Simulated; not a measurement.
# SrZnAsF: the cost of one run

Method: DFT PBE, scalar-relativistic, plane waves, PAW.

### 1 The structure to begin with

Symmetry: P4/nmm, No. 129, tetragonal system. The conventional cell has a = 4.154 Å, b = 4.154 Å, c = 9.175 Å, α = 90.00°, β = 90.00°, γ = 90.00°. Around Sr (site symmetry 4mm) lie 4 F at 2.51 Å. Around Zn (site symmetry -4m2) lie 4 As at 2.60 Å and 4 Zn at 2.94 Å. As (site symmetry 4mm) has 4 Zn at 2.60 Å as nearest neighbours. F (site symmetry -4m2) has 4 Sr at 2.51 Å as nearest neighbours.

Coordinates:

```xyz
8
Lattice="4.1539 0.0000 0.0000 0.0000 4.1539 0.0000 0.0000 0.0000 9.1749" Properties=species:S:1:pos:R:3 pbc="T T T"
Sr    0.0000    2.0770    7.7637
Sr    2.0770    0.0000    1.4112
Zn    2.0770    2.0770    4.5874
Zn    0.0000    0.0000    4.5874
As    0.0000    2.0770    3.0249
As    2.0770    0.0000    6.1500
F     2.0770    2.0770    0.0000
F     0.0000    0.0000    0.0000
```

The structure comes from the Materials Project (structure only).

### 2 Quick check of gap, pressure and forces

Contents of input.yaml:

```yaml
crystal:
  lattice:
    - [4.153937, 0.0, 0.0]
    - [0.0, 4.153937, 0.0]
    - [0.0, 0.0, 9.174868]
  atoms:
    - { symbol: Sr, position: [0.0, 0.5, 0.84619] }
    - { symbol: Sr, position: [0.5, 0.0, 0.15381] }
    - { symbol: Zn, position: [0.5, 0.5, 0.5] }
    - { symbol: Zn, position: [0.0, 0.0, 0.5] }
    - { symbol: As, position: [0.0, 0.5, 0.329689] }
    - { symbol: As, position: [0.5, 0.0, 0.670311] }
    - { symbol: F, position: [0.5, 0.5, 0.0] }
    - { symbol: F, position: [0.0, 0.0, 0.0] }
basis:
  ecutwfc: 420
kpoints:
  mp_grid: { grid: [4, 4, 2] }
hamiltonian:
  xc: pbe
scf:
  occupations: { method: gaussian, width: 0.1 }
output:
  forces: true
  stress: true
  eigenvalues: true
```

Command:

```bash
dft run input.yaml --threads 4 --pin off --max-ram 5120MiB --backend cpu --events-out ev --progress --plain --runs-dir out
```

What time and memory should one allow on 4 threads of an x86-64 CPU, shared host?

About 1.6 s, with a peak of 0.63 GiB.
